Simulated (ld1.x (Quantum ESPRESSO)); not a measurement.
# Vanadium: generating and testing a TM potential, part 2 of 2

Aim: build the potential from the settings below, then test how well it stands in for the atom: other configurations, scattering, ghost states and the plane-wave cutoff that it needs.

ld1.x (Quantum ESPRESSO) 7.5; PBE, scalar-relativistic. The steps go on from the part before.

### 3 Transferability test

Input file V.test.in:

```
 &input
   title='V', zed=23., rel=1, dft='PBE', iswitch=2,
   config='[Ar] 3d3 4s2 4p0 4f-2'
 /
 &test
   file_pseudo='V.UPF', nconf=8,
   configts(1)='3s2 3p6 3d3 4s2 4p0',
   configts(2)='3s2 3p6 3d3 4s1 4p0',
   configts(3)='3s2 3p6 3d3 4s0 4p0',
   configts(4)='3s2 3p6 3d2 4s0 4p0',
   configts(5)='3s2 3p6 3d3 4s0 4p1',
   configts(6)='3s2 3p6 3d3 4s1 4p1',
   configts(7)='3s2 3p6 3d2 4s2 4p1',
   configts(8)='3s2 3p6 3d4 4s0 4p0'
 /
```

Command:

```sh
$ ld1.x < V.test.in > V.test.out
```

V.test.out, the pseudopotential blocks:

```text
     ---------------------- Testing the pseudopotential ----------------------

     V
     scalar relativistic calculation

     atomic number is 23.00   valence charge is 13.00
     dft =PBE   lsd =0 sic =0 latt =0  beta=0.20 tr2=1.0E-14
     mesh =1181 r(mesh) = 100.93793 xmin = -7.00 dx = 0.01250

     n l     nl             e AE (Ry)        e PS (Ry)    De AE-PS (Ry)
     1 0     3S   1( 2.00)       -5.16220       -5.16219       -0.00000
     2 1     3P   1( 6.00)       -3.23697       -3.23697        0.00000
     3 2     3D   1( 3.00)       -0.37958       -0.37958        0.00000
     2 0     4S   1( 2.00)       -0.34559       -0.36205        0.01646  !
     3 1     4P   1( 0.00)       -0.10613       -0.10357       -0.00256

     eps = 5.4E-15  iter = 17

     Etot =   -1898.012815 Ry,    -949.006408 Ha,  -25823.779905 eV
     Etotps =  -143.939507 Ry,     -71.969753 Ha,   -1958.396758 eV

     Ekin =      61.393909 Ry,      30.696955 Ha,     835.306687 eV
     Encl =    -267.334194 Ry,    -133.667097 Ha,   -3637.266998 eV
     Ehrt =     116.525906 Ry,      58.262953 Ha,    1585.415712 eV
     Ecxc =     -17.613536 Ry,      -8.806768 Ha,    -239.644367 eV
     (Ecc =      -0.606463 Ry,      -0.303231 Ha,      -8.251348 eV)
     Epseu=     -36.911592 Ry,     -18.455796 Ha,    -502.207790 eV

     ---------------------- End of pseudopotential test ----------------------

     ---------------------- Testing the pseudopotential ----------------------

     V
     scalar relativistic calculation

     atomic number is 23.00   valence charge is 13.00
     dft =PBE   lsd =0 sic =0 latt =0  beta=0.20 tr2=1.0E-14
     mesh =1181 r(mesh) = 100.93793 xmin = -7.00 dx = 0.01250

     n l     nl             e AE (Ry)        e PS (Ry)    De AE-PS (Ry)
     1 0     3S   1( 2.00)       -5.72074       -5.74734        0.02660  !
     2 1     3P   1( 6.00)       -3.79624       -3.82203        0.02579  !
     3 2     3D   1( 3.00)       -0.92848       -0.95338        0.02490  !
     2 0     4S   1( 1.00)       -0.80115       -0.85281        0.05166  !
     3 1     4P   1( 0.00)       -0.50232       -0.52807        0.02574  !

     eps = 4.0E-16  iter = 15

     Etot =   -1897.444328 Ry,    -948.722164 Ha,  -25816.045246 eV
     Etotps =  -143.338019 Ry,     -71.669010 Ha,   -1950.213102 eV
     dEtot_ae =       0.568487 Ry
     dEtot_ps =       0.601488 Ry,   Delta E=      -0.033001 Ry

     Ekin =      61.628587 Ry,      30.814294 Ha,     838.499642 eV
     Encl =    -259.813338 Ry,    -129.906669 Ha,   -3534.940551 eV
     Ehrt =     109.329321 Ry,      54.664661 Ha,    1487.501194 eV
     Ecxc =     -17.185376 Ry,      -8.592688 Ha,    -233.818949 eV
     (Ecc =      -0.606463 Ry,      -0.303231 Ha,      -8.251348 eV)
     Epseu=     -37.297213 Ry,     -18.648607 Ha,    -507.454438 eV

     ---------------------- End of pseudopotential test ----------------------

     ---------------------- Testing the pseudopotential ----------------------

     V
     scalar relativistic calculation

     atomic number is 23.00   valence charge is 13.00
     dft =PBE   lsd =0 sic =0 latt =0  beta=0.20 tr2=1.0E-14
     mesh =1181 r(mesh) = 100.93793 xmin = -7.00 dx = 0.01250

     n l     nl             e AE (Ry)        e PS (Ry)    De AE-PS (Ry)
     1 0     3S   1( 2.00)       -6.37798       -6.43302        0.05504  !
     2 1     3P   1( 6.00)       -4.45281       -4.50613        0.05332  !
     3 2     3D   1( 3.00)       -1.56677       -1.61886        0.05209  !
     2 0     4S   1( 0.00)       -1.30829       -1.40304        0.09475  !
     3 1     4P   1( 0.00)       -0.95286       -1.02090        0.06804  !

     eps = 3.9E-15  iter = 14

     Etot =   -1896.393594 Ry,    -948.196797 Ha,  -25801.749287 eV
     Etotps =  -142.214188 Ry,     -71.107094 Ha,   -1934.922605 eV
     dEtot_ae =       1.619221 Ry
     dEtot_ps =       1.725318 Ry,   Delta E=      -0.106098 Ry

     Ekin =      61.768398 Ry,      30.884199 Ha,     840.401863 eV
     Encl =    -250.979664 Ry,    -125.489832 Ha,   -3414.752282 eV
     Ehrt =     101.525890 Ry,      50.762945 Ha,    1381.330102 eV
     Ecxc =     -16.711801 Ry,      -8.355900 Ha,    -227.375633 eV
     (Ecc =      -0.606463 Ry,      -0.303231 Ha,      -8.251348 eV)
     Epseu=     -37.817012 Ry,     -18.908506 Ha,    -514.526656 eV

     ---------------------- End of pseudopotential test ----------------------

     ---------------------- Testing the pseudopotential ----------------------

     V
     scalar relativistic calculation

     atomic number is 23.00   valence charge is 13.00
     dft =PBE   lsd =0 sic =0 latt =0  beta=0.20 tr2=1.0E-14
     mesh =1181 r(mesh) = 100.93793 xmin = -7.00 dx = 0.01250

     n l     nl             e AE (Ry)        e PS (Ry)    De AE-PS (Ry)
     1 0     3S   1( 2.00)       -7.62866       -7.68862        0.05996  !
     2 1     3P   1( 6.00)       -5.68090       -5.73622        0.05532  !
     3 2     3D   1( 2.00)       -2.71620       -2.76480        0.04860  !
     2 0     4S   1( 0.00)       -2.04038       -2.16574        0.12536  !
     3 1     4P   1( 0.00)       -1.60409       -1.68320        0.07910  !

     eps = 1.2E-15  iter =  9

     Etot =   -1894.269646 Ry,    -947.134823 Ha,  -25772.851499 eV
     Etotps =  -140.038804 Ry,     -70.019402 Ha,   -1905.324988 eV
     dEtot_ae =       3.743169 Ry
     dEtot_ps =       3.900703 Ry,   Delta E=      -0.157534 Ry

     Ekin =      57.071997 Ry,      28.535998 Ha,     776.504073 eV
     Encl =    -234.398446 Ry,    -117.199223 Ha,   -3189.153330 eV
     Ehrt =      88.466440 Ry,      44.233220 Ha,    1203.647229 eV
     Ecxc =     -15.554061 Ry,      -7.777030 Ha,    -211.623777 eV
     (Ecc =      -0.606463 Ry,      -0.303231 Ha,      -8.251348 eV)
     Epseu=     -35.624733 Ry,     -17.812366 Ha,    -484.699182 eV

     ---------------------- End of pseudopotential test ----------------------

     ---------------------- Testing the pseudopotential ----------------------

     V
     scalar relativistic calculation

     atomic number is 23.00   valence charge is 13.00
     dft =PBE   lsd =0 sic =0 latt =0  beta=0.20 tr2=1.0E-14
     mesh =1181 r(mesh) = 100.93793 xmin = -7.00 dx = 0.01250

     n l     nl             e AE (Ry)        e PS (Ry)    De AE-PS (Ry)
     1 0     3S   1( 2.00)       -5.81460       -5.85616        0.04156  !
     2 1     3P   1( 6.00)       -3.88968       -3.92984        0.04016  !
     3 2     3D   1( 3.00)       -1.01479       -1.05165        0.03687  !
     2 0     4S   1( 0.00)       -0.85381       -0.91036        0.05655  !
     3 1     4P   1( 1.00)       -0.54932       -0.57380        0.02449  !

     eps = 4.3E-16  iter = 12

     Etot =   -1897.142618 Ry,    -948.571309 Ha,  -25811.940268 eV
     Etotps =  -143.007286 Ry,     -71.503643 Ha,   -1945.713251 eV
     dEtot_ae =       0.870197 Ry
     dEtot_ps =       0.932221 Ry,   Delta E=      -0.062023 Ry

     Ekin =      62.096369 Ry,      31.048185 Ha,     844.864145 eV
     Encl =    -258.401786 Ry,    -129.200893 Ha,   -3515.735406 eV
     Ehrt =     108.096003 Ry,      54.048002 Ha,    1470.721047 eV
     Ecxc =     -17.105914 Ry,      -8.552957 Ha,    -232.737817 eV
     (Ecc =      -0.606463 Ry,      -0.303231 Ha,      -8.251348 eV)
     Epseu=     -37.691958 Ry,     -18.845979 Ha,    -512.825220 eV

     ---------------------- End of pseudopotential test ----------------------

     ---------------------- Testing the pseudopotential ----------------------

     V
     scalar relativistic calculation

     atomic number is 23.00   valence charge is 13.00
     dft =PBE   lsd =0 sic =0 latt =0  beta=0.20 tr2=1.0E-14
     mesh =1181 r(mesh) = 100.93793 xmin = -7.00 dx = 0.01250

     n l     nl             e AE (Ry)        e PS (Ry)    De AE-PS (Ry)
     1 0     3S   1( 2.00)       -5.26665       -5.27943        0.01278  !
     2 1     3P   1( 6.00)       -3.34152       -3.35379        0.01227  !
     3 2     3D   1( 3.00)       -0.47760       -0.48841        0.01081  !
     2 0     4S   1( 1.00)       -0.40662       -0.43082        0.02420  !
     3 1     4P   1( 1.00)       -0.15422       -0.15227       -0.00194

     eps = 2.7E-15  iter = 13

     Etot =   -1897.766799 Ry,    -948.883399 Ha,  -25820.432680 eV
     Etotps =  -143.670759 Ry,     -71.835380 Ha,   -1954.740260 eV
     dEtot_ae =       0.246017 Ry
     dEtot_ps =       0.268748 Ry,   Delta E=      -0.022731 Ry

     Ekin =      61.805035 Ry,      30.902518 Ha,     840.900342 eV
     Encl =    -265.828966 Ry,    -132.914483 Ha,   -3616.787332 eV
     Ehrt =     115.115753 Ry,      57.557877 Ha,    1566.229614 eV
     Ecxc =     -17.514297 Ry,      -8.757148 Ha,    -238.294148 eV
     (Ecc =      -0.606463 Ry,      -0.303231 Ha,      -8.251348 eV)
     Epseu=     -37.248285 Ry,     -18.624143 Ha,    -506.788736 eV

     ---------------------- End of pseudopotential test ----------------------

     ---------------------- Testing the pseudopotential ----------------------

     V
     scalar relativistic calculation

     atomic number is 23.00   valence charge is 13.00
     dft =PBE   lsd =0 sic =0 latt =0  beta=0.20 tr2=1.0E-14
     mesh =1181 r(mesh) = 100.93793 xmin = -7.00 dx = 0.01250

     n l     nl             e AE (Ry)        e PS (Ry)    De AE-PS (Ry)
     1 0     3S   1( 2.00)       -5.64939       -5.64800       -0.00138
     2 1     3P   1( 6.00)       -3.70681       -3.70441       -0.00240
     3 2     3D   1( 2.00)       -0.78057       -0.77527       -0.00530  !
     2 0     4S   1( 2.00)       -0.48216       -0.50384        0.02167  !
     3 1     4P   1( 1.00)       -0.19073       -0.18076       -0.00997  !

     eps = 2.6E-15  iter = 17

     Etot =   -1897.588153 Ry,    -948.794076 Ha,  -25818.002079 eV
     Etotps =  -143.510886 Ry,     -71.755443 Ha,   -1952.565072 eV
     dEtot_ae =       0.424662 Ry
     dEtot_ps =       0.428621 Ry,   Delta E=      -0.003959 Ry

     Ekin =      57.983634 Ry,      28.991817 Ha,     788.907530 eV
     Encl =    -260.745719 Ry,    -130.372859 Ha,   -3547.626235 eV
     Ehrt =     111.248513 Ry,      55.624256 Ha,    1513.613126 eV
     Ecxc =     -17.060960 Ry,      -8.530480 Ha,    -232.126183 eV
     (Ecc =      -0.606463 Ry,      -0.303231 Ha,      -8.251348 eV)
     Epseu=     -34.936354 Ry,     -17.468177 Ha,    -475.333310 eV

     ---------------------- End of pseudopotential test ----------------------

     ---------------------- Testing the pseudopotential ----------------------

     V
     scalar relativistic calculation

     atomic number is 23.00   valence charge is 13.00
     dft =PBE   lsd =0 sic =0 latt =0  beta=0.20 tr2=1.0E-14
     mesh =1181 r(mesh) = 100.93793 xmin = -7.00 dx = 0.01250

     n l     nl             e AE (Ry)        e PS (Ry)    De AE-PS (Ry)
     1 0     3S   1( 2.00)       -5.37892       -5.42440        0.04547  !
     2 1     3P   1( 6.00)       -3.46785       -3.51240        0.04455  !
     3 2     3D   1( 4.00)       -0.66059       -0.70460        0.04401  !
     2 0     4S   1( 0.00)       -0.69797       -0.76357        0.06560  !
     3 1     4P   1( 0.00)       -0.42853       -0.47388        0.04535  !

     eps = 6.6E-15  iter = 13

     Etot =   -1897.483868 Ry,    -948.741934 Ha,  -25816.583212 eV
     Etotps =  -143.353548 Ry,     -71.676774 Ha,   -1950.424384 eV
     dEtot_ae =       0.528947 Ry
     dEtot_ps =       0.585959 Ry,   Delta E=      -0.057011 Ry

     Ekin =      64.406979 Ry,      32.203489 Ha,     876.301588 eV
     Encl =    -264.247346 Ry,    -132.123673 Ha,   -3595.268297 eV
     Ehrt =     112.899631 Ry,      56.449816 Ha,    1536.077735 eV
     Ecxc =     -17.589376 Ry,      -8.794688 Ha,    -239.315651 eV
     (Ecc =      -0.606463 Ry,      -0.303231 Ha,      -8.251348 eV)
     Epseu=     -38.823436 Ry,     -19.411718 Ha,    -528.219759 eV

     ---------------------- End of pseudopotential test ----------------------
```

Energies count from the reference configuration 3s2 3p6 3d3 4s2 4p0; the error is all-electron less pseudo.

| valence configuration | charge | ΔE all-electron (eV) | error AE − PS (meV) |
| --- | --- | --- | --- |
| 3s2 3p6 3d3 4s1 4p0 | +1 | 7.735 | -449 |
| 3s2 3p6 3d3 4s0 4p0 | +2 | 22.031 | -1444 |
| 3s2 3p6 3d2 4s0 4p0 | +3 | 50.928 | -2143 |
| 3s2 3p6 3d3 4s0 4p1 | +1 | 11.840 | -844 |
| 3s2 3p6 3d3 4s1 4p1 | 0 | 3.347 | -309 |
| 3s2 3p6 3d2 4s2 4p1 | 0 | 5.778 | -54 |
| 3s2 3p6 3d4 4s0 4p0 | +1 | 7.197 | -776 |

### 4 Logarithmic derivatives

Taken from the files of the generation run. The phase is arctan(r·u′/u) with u = r·R, unwrapped, with energies in Ry. A pole is an energy at which the radial function vanishes at the test radius. The pseudo phase is shifted by a multiple of π to meet the all-electron one at the reference energy. Levels narrower than the energy grid can be missing from the poles. The last column is the largest difference on the grid between −1 and +1 Ry.

```tsv
channel	radius (bohr)	reference (Ry)	poles AE	poles PS	window around the reference with phases within 0.05 rad (Ry)	largest difference near zero (rad)
s	1.79	-5.16	-4.75	-4.75	below 0.0	0.132
p	1.79	-3.24	-2.64	-2.64	below 1.8	0.020
d	1.79	-0.38	0.65	0.68	below 2.7	0.010
f	1.79	-0.19	none	none	the whole range	0.000
```

Phases (rad) along the scan:

```csv
E (Ry),s AE,s PS,f AE,f PS
-7.00,1.254,1.252,1.388,1.388
-6.48,1.187,1.185,1.383,1.383
-5.96,1.002,0.999,1.377,1.377
-5.44,-0.421,-0.425,1.371,1.371
-4.92,-1.496,-1.497,1.364,1.364
-4.40,-1.655,-1.656,1.356,1.356
-3.88,-1.722,-1.724,1.348,1.348
-3.36,-1.766,-1.768,1.339,1.339
-2.84,-1.801,-1.806,1.328,1.328
-2.32,-1.836,-1.843,1.316,1.316
-1.80,-1.873,-1.883,1.302,1.302
-1.28,-1.916,-1.931,1.285,1.285
-0.76,-1.968,-1.992,1.266,1.266
-0.24,-2.038,-2.077,1.243,1.243
0.28,-2.135,-2.204,1.214,1.214
0.80,-2.281,-2.413,1.177,1.177
1.32,-2.516,-2.775,1.128,1.128
1.84,-2.895,-3.320,1.062,1.062
2.36,-3.397,-3.828,0.965,0.966
2.88,-3.832,-4.144,0.814,0.816
3.40,-4.112,-4.326,0.562,0.568
3.92,-4.283,-4.440,0.141,0.155
4.44,-4.394,-4.517,-0.401,-0.380
4.96,-4.470,-4.573,-0.831,-0.812
```

### 5 Cutoff and ghost test in a Bessel basis

A separate test, outside the generator: the pseudo-atom's Hamiltonian at the reference potential is diagonalised in spherical Bessel functions j_l(qr) that vanish at 20 bohr, with q² up to the cutoff.

All-electron valence levels (Ry): 3s -5.1622, 4s -0.3456, 3p -3.2370, 4p -0.1061, 3d -0.3796. The lowest levels of each channel (Ry) by cutoff; the last column sums, over occupied levels, occupation times the distance from the level at 400 Ry. A positive value at high cutoff is not a bound level.

```csv
cutoff (Ry),s #1,s #2,p #1,p #2,d #1,f #1,Σ f·Δε (mRy)
8,-4.9804,-0.3238,-1.6109,-0.0407,0.0429,0.1065,11466.7
12,-5.1224,-0.3540,-2.2357,-0.0645,0.0410,0.1065,7367.5
18,-5.1326,-0.3614,-2.8210,-0.0875,0.0371,0.1065,3808.8
25,-5.1416,-0.3615,-3.1188,-0.0993,0.0283,0.1065,1977.0
35,-5.1581,-0.3620,-3.2236,-0.1032,-0.0568,0.1065,1059.3
50,-5.1613,-0.3622,-3.2366,-0.1036,-0.2972,0.1065,253.4
60,-5.1615,-0.3622,-3.2367,-0.1036,-0.3541,0.1065,81.5
80,-5.1622,-0.3622,-3.2370,-0.1036,-0.3785,0.1065,5.3
100,-5.1623,-0.3622,-3.2371,-0.1036,-0.3797,0.1065,0.6
120,-5.1623,-0.3622,-3.2371,-0.1036,-0.3798,0.1065,0.4
400,-5.1623,-0.3622,-3.2371,-0.1036,-0.3799,0.1065,0.0
```

The sum stays within 10 mRy from 80 Ry and within 1 mRy from 100 Ry. The sum leaves out empty levels, which can need more. Ghost test: no level below the all-electron spectrum of its channel (s, p, d, f tested).

### 6 Summary of results

What follows sums up all 2 parts.

| quantity | value |
| --- | --- |
| cutoffs for 10 and 1 mRy, occupied levels | 80 Ry and 100 Ry |
| bound ghosts | none found |
| largest miss of a reference level | 224 meV (4s) |
| largest test error (AE − PS) | -2143 meV, for 3s2 3p6 3d2 4s0 4p0 |
| largest phase difference near zero energy, channels read | 0.132 rad |

**Reading.** Already in the reference configuration the 4s level is off by 224 meV; it has no partial wave or projector of its own. By total energies transferability is poor: the largest error is 2143 meV on 50.9 eV, for 3s2 3p6 3d2 4s0 4p0. That test lies far up in energy; among those under 40 eV, nearer to bonding, the largest error is 1444 meV. The potential is hard: the looser tolerance needs 80 Ry. The slowest occupied level is 3d: taken alone it needs 90 Ry to come within 1 mRy, against 55 Ry for 3s. No bound ghost shows below the valence levels. Near zero energy the largest phase difference among the channels read is 0.13 rad, in the s channel. These are tests on the free atom; a crystal test is still owed.

The calculation behind this took 3.3 s of wall time on one thread (processor not recorded).
